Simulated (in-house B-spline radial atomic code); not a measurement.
# Rg⁴⁺: excited configurations

Wanted: excitation energies of Rg⁴⁺ as differences of total energies (ΔSCF).

The numbers are computed with in-house B-spline radial atomic code version 1 (Dirac-Hartree-Fock, average of configuration, Fermi nucleus, basis-set limit), except any that are marked as measured or tabulated.

**1. The system**

- element: roentgenium (Z = 111)
- charge: +4
- electrons: 107
- configuration: [Rn] 5f14 6d5 7s2
- Hamiltonian: Dirac-Coulomb
- nucleus: Fermi, rms radius 6.052 fm

The outer shells:

[Rn] 5f14 6d5 7s2
```
[Rn] core
5f [↑↓][↑↓][↑↓][↑↓][↑↓][↑↓][↑↓]
6d [↑ ][↑ ][↑ ][↑ ][↑ ]
7s [↑↓]
```

The boxes draw the filling by Hund's rule, which heavy ions in jj coupling don't follow; these runs average over all states of the configuration.

The configuration is taken from the isoelectronic series, and need not be the lowest at this charge.

The run's settings:

```ini
Z = 111
electrons = 107.0
configuration = [Rn] 5f14 6d5 7s2
hamiltonian = dirac
method = hf
spin_polarised = False
nucleus = fermi
rms_radius = 6.0522139476378785
mass_number = 282
atomic_mass = 282.169343
speed_of_light = 137.035999084
```

The reference is known from an earlier run: -46166.681986 hartree in all. Up to eight levels, counted from the top:

| orbital | occupation | energy (eV) | <r> (bohr) |
| --- | --- | --- | --- |
| 6s1/2 | 2 | -197.50 | 0.9558 |
| 6p1/2 | 2 | -155.24 | 1.019 |
| 5f5/2 | 6 | -134.38 | 0.7180 |
| 5f7/2 | 8 | -128.33 | 0.7348 |
| 6p3/2 | 4 | -110.97 | 1.235 |
| 6d3/2 | 2 | -61.935 | 1.518 |
| 6d5/2 | 3 | -58.504 | 1.597 |
| 7s1/2 | 2 | -52.383 | 2.119 |

**2. Run with [Rn] 5f14 6d5 7s1 7f1**

Changes to the settings of step 1:

```diff
@@ -2,3 +2,3 @@
 electrons = 107.0
-configuration = [Rn] 5f14 6d5 7s2
+configuration = [Rn] 5f14 6d5 7s1 7f1
 hamiltonian = dirac
```

Results of the run (chosen fields of its result record, rounded):

```text
{
  "status": "converged",
  "iterations": 9,
  "energy [hartree]": {"total": -46165.3049876, "kinetic": 65140.787499, "nuclear": -126950.153517, "coulomb": 16304.4024954, "exact_exchange": -660.341464803},
  "breit [hartree]": {"gaunt": 85.57724, "retardation": -8.68413, "frequency_dependence": -2.450863},
  "qed [hartree]": {"uehling": -28.96406, "wichmann_kroll": 1.820931},
  "recoil [hartree]": 0.04386148,
  "orbitals [hartree, bohr; first row names the columns]": [
    ["name", "occ", "eps", "<r>"],
    ["1s1/2", 2.0, -6902.5999, 0.0099944],
    ["2s1/2", 2.0, -1406.1691, 0.040983],
    ["2p1/2", 2.0, -1367.1209, 0.031927],
    ["2p3/2", 4.0, -988.40635, 0.045101],
    ["3s1/2", 2.0, -381.09725, 0.10847],
    ["3p1/2", 2.0, -362.46625, 0.10045],
    ["3p3/2", 4.0, -270.48145, 0.12384],
    ["3d3/2", 4.0, -241.79467, 0.10575],
    ["3d5/2", 6.0, -225.97686, 0.11215],
    ["4s1/2", 2.0, -111.67569, 0.23299],
    ["4p1/2", 2.0, -102.6118, 0.2287],
    ["4p3/2", 4.0, -76.276067, 0.27069],
    ["4d3/2", 4.0, -62.219823, 0.26242],
    ["4d5/2", 6.0, -57.901318, 0.2738],
    ["5s1/2", 2.0, -30.940221, 0.46504],
    ["5p1/2", 2.0, -26.859481, 0.47364],
    ["5p3/2", 4.0, -19.460488, 0.55569],
    ["4f5/2", 6.0, -39.471871, 0.25335],
    ["4f7/2", 8.0, -38.222205, 0.25865],
    ["5d3/2", 4.0, -13.447582, 0.5905],
    ["5d5/2", 6.0, -12.368304, 0.61571],
    ["6s1/2", 2.0, -7.4943752, 0.95721],
    ["6p1/2", 2.0, -5.9469495, 1.0178],
    ["6p3/2", 4.0, -4.3119176, 1.2279],
    ["5f5/2", 6.0, -5.1858857, 0.71764],
    ["5f7/2", 8.0, -4.9631596, 0.73433],
    ["6d3/2", 2.0, -2.5005239, 1.4983],
    ["6d5/2", 3.0, -2.3696169, 1.5737],
    ["7s1/2", 1.0, -2.1324386, 2.0732],
    ["7f5/2", 0.42857, -0.53699182, 5.7908],
    ["7f7/2", 0.57143, -0.53538804, 5.8218]
  ],
  "sum_r [bohr^k]": {"-1": 1144.505, "1": 55.4412, "2": 85.43994},
  "energy_minus_base [hartree]": 1.37699864
}
```

Wall time 2.2 s (1 thread, shared host).

energy_minus_base is the energy less that of the reference run.

Radial density 4πr²n(r) and radial functions P(r) = rR(r):

| r (bohr) | 4πr²n | 6d5/2 | 7s1/2 | 7f7/2 |
| --- | --- | --- | --- | --- |
| 0.00167 | 111.5 | 0.0001 | 0.0789 | 0.0000 |
| 0.00274 | 158.9 | 0.0003 | 0.0870 | 0.0000 |
| 0.00450 | 194.8 | 0.0010 | 0.0806 | 0.0000 |
| 0.00739 | 194.3 | 0.0039 | 0.0457 | 0.0000 |
| 0.0121 | 168.8 | 0.0137 | -0.0256 | 0.0001 |
| 0.0199 | 188.5 | 0.0434 | -0.1074 | 0.0007 |
| 0.0326 | 224.2 | 0.1136 | -0.1020 | 0.0033 |
| 0.0535 | 185.9 | 0.2146 | 0.0682 | 0.0139 |
| 0.0878 | 227.8 | 0.1961 | 0.1591 | 0.0437 |
| 0.144 | 160.4 | -0.1314 | -0.1458 | 0.0851 |
| 0.236 | 172.4 | -0.2881 | -0.0914 | 0.0611 |
| 0.388 | 72.95 | 0.3115 | 0.3205 | -0.0804 |
| 0.637 | 61.08 | 0.2708 | -0.3281 | -0.1324 |
| 1.04 | 23.45 | -0.7017 | -0.1561 | 0.0639 |
| 1.71 | 6.507 | -0.8356 | 0.7980 | 0.3112 |
| 2.81 | 0.6560 | -0.2604 | 0.5232 | 0.2327 |
| 4.61 | 0.1242 | -0.0160 | 0.0549 | -0.3443 |
| 7.57 | 0.1442 | 0.0000 | 0.0004 | -0.3810 |
| 12.4 | 0.001306 | 0.0000 | 0.0000 | -0.0365 |
| 20.4 | 1.361e-08 | 0.0000 | 0.0000 | -0.0001 |

Clear maxima of the radial density (full grid of the record): 0.0058, 0.033, 0.088, 0.24, 5.9 bohr.

X-ray form factor of the spherical density:

| sinθ/λ (1/Å) | f (electrons) |
| --- | --- |
| 0 | 107.000 |
| 0.1 | 102.718 |
| 0.2 | 94.710 |
| 0.3 | 85.118 |
| 0.4 | 76.208 |
| 0.6 | 61.902 |
| 0.8 | 51.617 |
| 1 | 44.181 |
| 1.4 | 34.328 |
| 1.8 | 27.508 |
| 2.5 | 18.935 |
| 4 | 11.863 |
| 6 | 7.312 |

**3. [Xe] 4f14 5d9 5f14 6s2 6p6 6d5 7s2 10p1**

Changes to the settings of step 2:

```diff
@@ -2,3 +2,3 @@
 electrons = 107.0
-configuration = [Rn] 5f14 6d5 7s1 7f1
+configuration = [Xe] 4f14 5d9 5f14 6s2 6p6 6d5 7s2 10p1
 hamiltonian = dirac
```

Result record:

```text
{
  "status": "converged",
  "iterations": 10,
  "energy [hartree]": {"total": -46154.720756, "kinetic": 65133.1212173, "nuclear": -126866.551973, "coulomb": 16236.7474286, "exact_exchange": -658.037428653},
  "breit [hartree]": {"gaunt": 85.56475, "retardation": -8.681838, "frequency_dependence": -2.451076},
  "qed [hartree]": {"uehling": -28.96831, "wichmann_kroll": 1.821182},
  "recoil [hartree]": 0.04388082,
  "orbitals [hartree, bohr; first row names the columns]": [
    ["name", "occ", "eps", "<r>"],
    ["1s1/2", 2.0, -6903.3892, 0.0099944],
    ["2s1/2", 2.0, -1406.9673, 0.040982],
    ["2p1/2", 2.0, -1367.9184, 0.031927],
    ["2p3/2", 4.0, -989.19975, 0.0451],
    ["3s1/2", 2.0, -381.85233, 0.10847],
    ["3p1/2", 2.0, -363.22352, 0.10044],
    ["3p3/2", 4.0, -271.22909, 0.12384],
    ["3d3/2", 4.0, -242.54818, 0.10574],
    ["3d5/2", 6.0, -226.72767, 0.11214],
    ["4s1/2", 2.0, -112.39457, 0.23296],
    ["4p1/2", 2.0, -103.32705, 0.22868],
    ["4p3/2", 4.0, -76.985935, 0.27064],
    ["4d3/2", 4.0, -62.923415, 0.26261],
    ["4d5/2", 6.0, -58.603168, 0.27402],
    ["5s1/2", 2.0, -31.567242, 0.46409],
    ["5p1/2", 2.0, -27.460521, 0.47254],
    ["5p3/2", 4.0, -20.015705, 0.55395],
    ["4f5/2", 6.0, -40.184235, 0.25322],
    ["4f7/2", 8.0, -38.933989, 0.2585],
    ["5d3/2", 3.6, -14.035355, 0.58701],
    ["5d5/2", 5.4, -12.947229, 0.61157],
    ["5f5/2", 6.0, -5.6911827, 0.70735],
    ["5f7/2", 8.0, -5.4618045, 0.72298],
    ["6s1/2", 2.0, -7.9208043, 0.94468],
    ["6p1/2", 2.0, -6.3391856, 1.0043],
    ["6p3/2", 4.0, -4.6400509, 1.2079],
    ["6d3/2", 2.0, -2.7597582, 1.4538],
    ["6d5/2", 3.0, -2.6150286, 1.5255],
    ["7s1/2", 2.0, -2.2866571, 2.0219],
    ["10p1/2", 0.33333, -0.35454523, 10.483],
    ["10p3/2", 0.66667, -0.32962086, 11.284]
  ],
  "sum_r [bohr^k]": {"-1": 1143.752, "1": 61.44968, "2": 184.5485},
  "energy_minus_base [hartree]": 11.9612303
}
```

Wall time 2.3 s (1 thread, shared host).

**4. Run with [Xe] 4f14 5d10 5f14 6s2 6p5 6d5 6f1 7s2**

Changes to the settings of step 3:

```diff
@@ -2,3 +2,3 @@
 electrons = 107.0
-configuration = [Xe] 4f14 5d9 5f14 6s2 6p6 6d5 7s2 10p1
+configuration = [Xe] 4f14 5d10 5f14 6s2 6p5 6d5 6f1 7s2
 hamiltonian = dirac
```

Result record:

```text
{
  "status": "converged",
  "iterations": 10,
  "energy [hartree]": {"total": -46163.0130593, "kinetic": 65137.9703415, "nuclear": -126937.433543, "coulomb": 16296.041186, "exact_exchange": -659.591043787},
  "breit [hartree]": {"gaunt": 85.56623, "retardation": -8.682608, "frequency_dependence": -2.449943},
  "qed [hartree]": {"uehling": -28.96585, "wichmann_kroll": 1.821013},
  "recoil [hartree]": 0.04387013,
  "orbitals [hartree, bohr; first row names the columns]": [
    ["name", "occ", "eps", "<r>"],
    ["1s1/2", 2.0, -6902.722, 0.0099944],
    ["2s1/2", 2.0, -1406.2744, 0.040982],
    ["2p1/2", 2.0, -1367.2266, 0.031927],
    ["2p3/2", 4.0, -988.50783, 0.0451],
    ["3s1/2", 2.0, -381.18977, 0.10847],
    ["3p1/2", 2.0, -362.55674, 0.10045],
    ["3p3/2", 4.0, -270.57133, 0.12384],
    ["3d3/2", 4.0, -241.88673, 0.10575],
    ["3d5/2", 6.0, -226.06854, 0.11215],
    ["4s1/2", 2.0, -111.76453, 0.23299],
    ["4p1/2", 2.0, -102.69754, 0.22871],
    ["4p3/2", 4.0, -76.362133, 0.2707],
    ["4d3/2", 4.0, -62.307712, 0.26242],
    ["4d5/2", 6.0, -57.989369, 0.2738],
    ["5s1/2", 2.0, -31.023439, 0.465],
    ["5p1/2", 2.0, -26.938056, 0.47398],
    ["5p3/2", 4.0, -19.539733, 0.55627],
    ["4f5/2", 6.0, -39.56029, 0.25334],
    ["4f7/2", 8.0, -38.310807, 0.25864],
    ["5d3/2", 4.0, -13.52714, 0.58984],
    ["5d5/2", 6.0, -12.449481, 0.61505],
    ["5f5/2", 6.0, -5.2568921, 0.71462],
    ["5f7/2", 8.0, -5.0353407, 0.73092],
    ["6s1/2", 2.0, -7.4939782, 0.94993],
    ["6p1/2", 1.6667, -5.9715041, 1.0123],
    ["6p3/2", 3.3333, -4.3242637, 1.2198],
    ["6d3/2", 2.0, -2.4680196, 1.483],
    ["6d5/2", 3.0, -2.3278979, 1.5574],
    ["6f5/2", 0.42857, -0.88833539, 2.9238],
    ["6f7/2", 0.57143, -0.88567563, 2.9474],
    ["7s1/2", 2.0, -2.0443147, 2.0619]
  ],
  "sum_r [bohr^k]": {"-1": 1144.391, "1": 53.28305, "2": 59.61076},
  "energy_minus_base [hartree]": 3.668927
}
```

Run time: 2.3 s. Hardware: 1 thread, shared host.

**5. [Rn] 5f14 6d5 7s1 9f1**

Changes to the settings of step 4:

```diff
@@ -2,3 +2,3 @@
 electrons = 107.0
-configuration = [Xe] 4f14 5d10 5f14 6s2 6p5 6d5 6f1 7s2
+configuration = [Rn] 5f14 6d5 7s1 9f1
 hamiltonian = dirac
```

Result record:

```text
{
  "status": "converged",
  "iterations": 9,
  "energy [hartree]": {"total": -46165.0361724, "kinetic": 65140.546589, "nuclear": -126938.35036, "coulomb": 16293.0959661, "exact_exchange": -660.328367192},
  "breit [hartree]": {"gaunt": 85.57741, "retardation": -8.684153, "frequency_dependence": -2.450871},
  "qed [hartree]": {"uehling": -28.96408, "wichmann_kroll": 1.820933},
  "recoil [hartree]": 0.04386113,
  "orbitals [hartree, bohr; first row names the columns]": [
    ["name", "occ", "eps", "<r>"],
    ["1s1/2", 2.0, -6902.7064, 0.0099944],
    ["2s1/2", 2.0, -1406.276, 0.040983],
    ["2p1/2", 2.0, -1367.2276, 0.031927],
    ["2p3/2", 4.0, -988.51325, 0.045101],
    ["3s1/2", 2.0, -381.2045, 0.10847],
    ["3p1/2", 2.0, -362.57346, 0.10045],
    ["3p3/2", 4.0, -270.58869, 0.12384],
    ["3d3/2", 4.0, -241.90187, 0.10575],
    ["3d5/2", 6.0, -226.08408, 0.11215],
    ["4s1/2", 2.0, -111.78287, 0.23299],
    ["4p1/2", 2.0, -102.71896, 0.2287],
    ["4p3/2", 4.0, -76.38317, 0.27069],
    ["4d3/2", 4.0, -62.326925, 0.26242],
    ["4d5/2", 6.0, -58.008412, 0.2738],
    ["5s1/2", 2.0, -31.047105, 0.46504],
    ["5p1/2", 2.0, -26.966292, 0.47364],
    ["5p3/2", 4.0, -19.567149, 0.55568],
    ["4f5/2", 6.0, -39.578953, 0.25335],
    ["4f7/2", 8.0, -38.329281, 0.25865],
    ["5d3/2", 4.0, -13.554119, 0.59049],
    ["5d5/2", 6.0, -12.474813, 0.61571],
    ["6s1/2", 2.0, -7.6007547, 0.95714],
    ["6p1/2", 2.0, -6.0530958, 1.0177],
    ["6p3/2", 4.0, -4.4174305, 1.2274],
    ["5f5/2", 6.0, -5.2921406, 0.71761],
    ["5f7/2", 8.0, -5.0693927, 0.7343],
    ["6d3/2", 2.0, -2.6039624, 1.496],
    ["6d5/2", 3.0, -2.472544, 1.5708],
    ["7s1/2", 1.0, -2.2317155, 2.0676],
    ["9f5/2", 0.42857, -0.26745442, 12.851],
    ["9f7/2", 0.57143, -0.26671284, 12.897]
  ],
  "sum_r [bohr^k]": {"-1": 1144.399, "1": 62.48777, "2": 234.0434},
  "energy_minus_base [hartree]": 1.64581393
}
```

It took 2.2 s on 1 thread, shared host.

**6. [Xe] 4f14 5d9 5f14 6s2 6p6 6d5 7s2 7g1**

Changes to the settings of step 5:

```diff
@@ -2,3 +2,3 @@
 electrons = 107.0
-configuration = [Rn] 5f14 6d5 7s1 9f1
+configuration = [Xe] 4f14 5d9 5f14 6s2 6p6 6d5 7s2 7g1
 hamiltonian = dirac
```

Result record:

```text
{
  "status": "converged",
  "iterations": 10,
  "energy [hartree]": {"total": -46154.6437285, "kinetic": 65133.0099311, "nuclear": -126865.745524, "coulomb": 16236.1237704, "exact_exchange": -658.03190607},
  "breit [hartree]": {"gaunt": 85.56448, "retardation": -8.681799, "frequency_dependence": -2.451061},
  "qed [hartree]": {"uehling": -28.9683, "wichmann_kroll": 1.821181},
  "recoil [hartree]": 0.04388083,
  "orbitals [hartree, bohr; first row names the columns]": [
    ["name", "occ", "eps", "<r>"],
    ["1s1/2", 2.0, -6903.3963, 0.0099944],
    ["2s1/2", 2.0, -1406.974, 0.040982],
    ["2p1/2", 2.0, -1367.9252, 0.031927],
    ["2p3/2", 4.0, -989.20639, 0.0451],
    ["3s1/2", 2.0, -381.85871, 0.10847],
    ["3p1/2", 2.0, -363.2299, 0.10044],
    ["3p3/2", 4.0, -271.23542, 0.12384],
    ["3d3/2", 4.0, -242.55458, 0.10574],
    ["3d5/2", 6.0, -226.73405, 0.11214],
    ["4s1/2", 2.0, -112.40073, 0.23296],
    ["4p1/2", 2.0, -103.3332, 0.22868],
    ["4p3/2", 4.0, -76.992029, 0.27064],
    ["4d3/2", 4.0, -62.929564, 0.26261],
    ["4d5/2", 6.0, -58.609302, 0.27402],
    ["5s1/2", 2.0, -31.573037, 0.46409],
    ["5p1/2", 2.0, -27.466312, 0.47254],
    ["5p3/2", 4.0, -20.021389, 0.55395],
    ["4f5/2", 6.0, -40.190401, 0.25322],
    ["4f7/2", 8.0, -38.940151, 0.2585],
    ["5d3/2", 3.6, -14.041059, 0.587],
    ["5d5/2", 5.4, -12.952906, 0.61156],
    ["5f5/2", 6.0, -5.6967415, 0.70732],
    ["5f7/2", 8.0, -5.4673472, 0.72295],
    ["6s1/2", 2.0, -7.9256599, 0.94465],
    ["6p1/2", 2.0, -6.3439914, 1.0043],
    ["6p3/2", 4.0, -4.6445331, 1.2078],
    ["6d3/2", 2.0, -2.7639951, 1.4535],
    ["6d5/2", 3.0, -2.6192059, 1.5252],
    ["7s1/2", 2.0, -2.2896333, 2.0223],
    ["7g7/2", 0.44444, -0.26078482, 12.234],
    ["7g9/2", 0.55556, -0.26098781, 12.218]
  ],
  "sum_r [bohr^k]": {"-1": 1143.745, "1": 62.65629, "2": 220.1792},
  "energy_minus_base [hartree]": 12.0382578
}
```

It took 2.5 s on 1 thread, shared host.

**7. [Xe] 4f14 5d9 5f14 6s2 6p6 6d5 7s2 10g1**

Changes to the settings of step 6:

```diff
@@ -2,3 +2,3 @@
 electrons = 107.0
-configuration = [Xe] 4f14 5d9 5f14 6s2 6p6 6d5 7s2 7g1
+configuration = [Xe] 4f14 5d9 5f14 6s2 6p6 6d5 7s2 10g1
 hamiltonian = dirac
```

Result record:

```text
{
  "status": "converged",
  "iterations": 10,
  "energy [hartree]": {"total": -46154.5104771, "kinetic": 65132.8808815, "nuclear": -126859.555312, "coulomb": 16230.1953168, "exact_exchange": -658.031363036},
  "breit [hartree]": {"gaunt": 85.5645, "retardation": -8.681802, "frequency_dependence": -2.451061},
  "qed [hartree]": {"uehling": -28.9683, "wichmann_kroll": 1.821182},
  "recoil [hartree]": 0.04388056,
  "orbitals [hartree, bohr; first row names the columns]": [
    ["name", "occ", "eps", "<r>"],
    ["1s1/2", 2.0, -6903.4521, 0.0099944],
    ["2s1/2", 2.0, -1407.0299, 0.040982],
    ["2p1/2", 2.0, -1367.981, 0.031927],
    ["2p3/2", 4.0, -989.26223, 0.0451],
    ["3s1/2", 2.0, -381.91458, 0.10847],
    ["3p1/2", 2.0, -363.28577, 0.10044],
    ["3p3/2", 4.0, -271.2913, 0.12384],
    ["3d3/2", 4.0, -242.61044, 0.10574],
    ["3d5/2", 6.0, -226.78992, 0.11214],
    ["4s1/2", 2.0, -112.45664, 0.23296],
    ["4p1/2", 2.0, -103.38911, 0.22868],
    ["4p3/2", 4.0, -77.04795, 0.27064],
    ["4d3/2", 4.0, -62.985481, 0.26261],
    ["4d5/2", 6.0, -58.665223, 0.27402],
    ["5s1/2", 2.0, -31.629016, 0.46409],
    ["5p1/2", 2.0, -27.522284, 0.47254],
    ["5p3/2", 4.0, -20.077379, 0.55395],
    ["4f5/2", 6.0, -40.246314, 0.25322],
    ["4f7/2", 8.0, -38.996065, 0.2585],
    ["5d3/2", 3.6, -14.09705, 0.587],
    ["5d5/2", 5.4, -13.008903, 0.61156],
    ["5f5/2", 6.0, -5.7527369, 0.70732],
    ["5f7/2", 8.0, -5.5233444, 0.72295],
    ["6s1/2", 2.0, -7.981743, 0.94465],
    ["6p1/2", 2.0, -6.4000593, 1.0043],
    ["6p3/2", 4.0, -4.7006012, 1.2077],
    ["6d3/2", 2.0, -2.8199313, 1.4533],
    ["6d5/2", 3.0, -2.6750916, 1.5249],
    ["7s1/2", 2.0, -2.3450259, 2.0212],
    ["10g7/2", 0.44444, -0.12758846, 27.259],
    ["10g9/2", 0.55556, -0.12767576, 27.236]
  ],
  "sum_r [bohr^k]": {"-1": 1143.689, "1": 77.67352, "2": 888.6855},
  "energy_minus_base [hartree]": 12.1715092
}
```

Run time: 4.6 s. Hardware: 1 thread, shared host.

**8. All configurations in order**

| net move | configuration | energy above the reference (eV) | largest <r> (bohr) |
| --- | --- | --- | --- |
| 7s → 7f | [Rn] 5f14 6d5 7s1 7f1 | 37.470 | 5.82 |
| 7s → 9f | [Rn] 5f14 6d5 7s1 9f1 | 44.785 | 12.9 |
| 6p → 6f | [Xe] 4f14 5d10 5f14 6s2 6p5 6d5 6f1 7s2 | 99.837 | 2.95 |
| 5d → 10p | [Xe] 4f14 5d9 5f14 6s2 6p6 6d5 7s2 10p1 | 325.48 | 11.3 |
| 5d → 7g | [Xe] 4f14 5d9 5f14 6s2 6p6 6d5 7s2 7g1 | 327.58 | 12.2 |
| 5d → 10g | [Xe] 4f14 5d9 5f14 6s2 6p6 6d5 7s2 10g1 | 331.20 | 27.3 |

Quantum defects of the promoted electron, δ = n − ζ/√(−2ε) with ζ = 5 and ε its orbital energy in hartree:

| promotion | δ |
| --- | --- |
| 7s → 9f | 2.158 |
| 5d → 10p | 3.918 |
| 5d → 10g | 0.104 |

What this shows: The lowest of them is 7s → 7f at 37.470 eV and the highest 5d → 10g at 331.20 eV. Koopmans' estimate of the ionisation threshold is 52.383 eV; 4 configurations exceed it by over 2 % and could autoionise. Of those tabulated, the defect is largest for 10p (3.92) and least for 10g (0.10): low angular momentum penetrates the core, high angular momentum stays outside it. Two partly filled shells share a symmetry and can mix in the average, which may lower the energy, for: 5d → 10p; 5d → 7g; 5d → 10g. These are averages over configurations, without correlation, not spectroscopic levels.
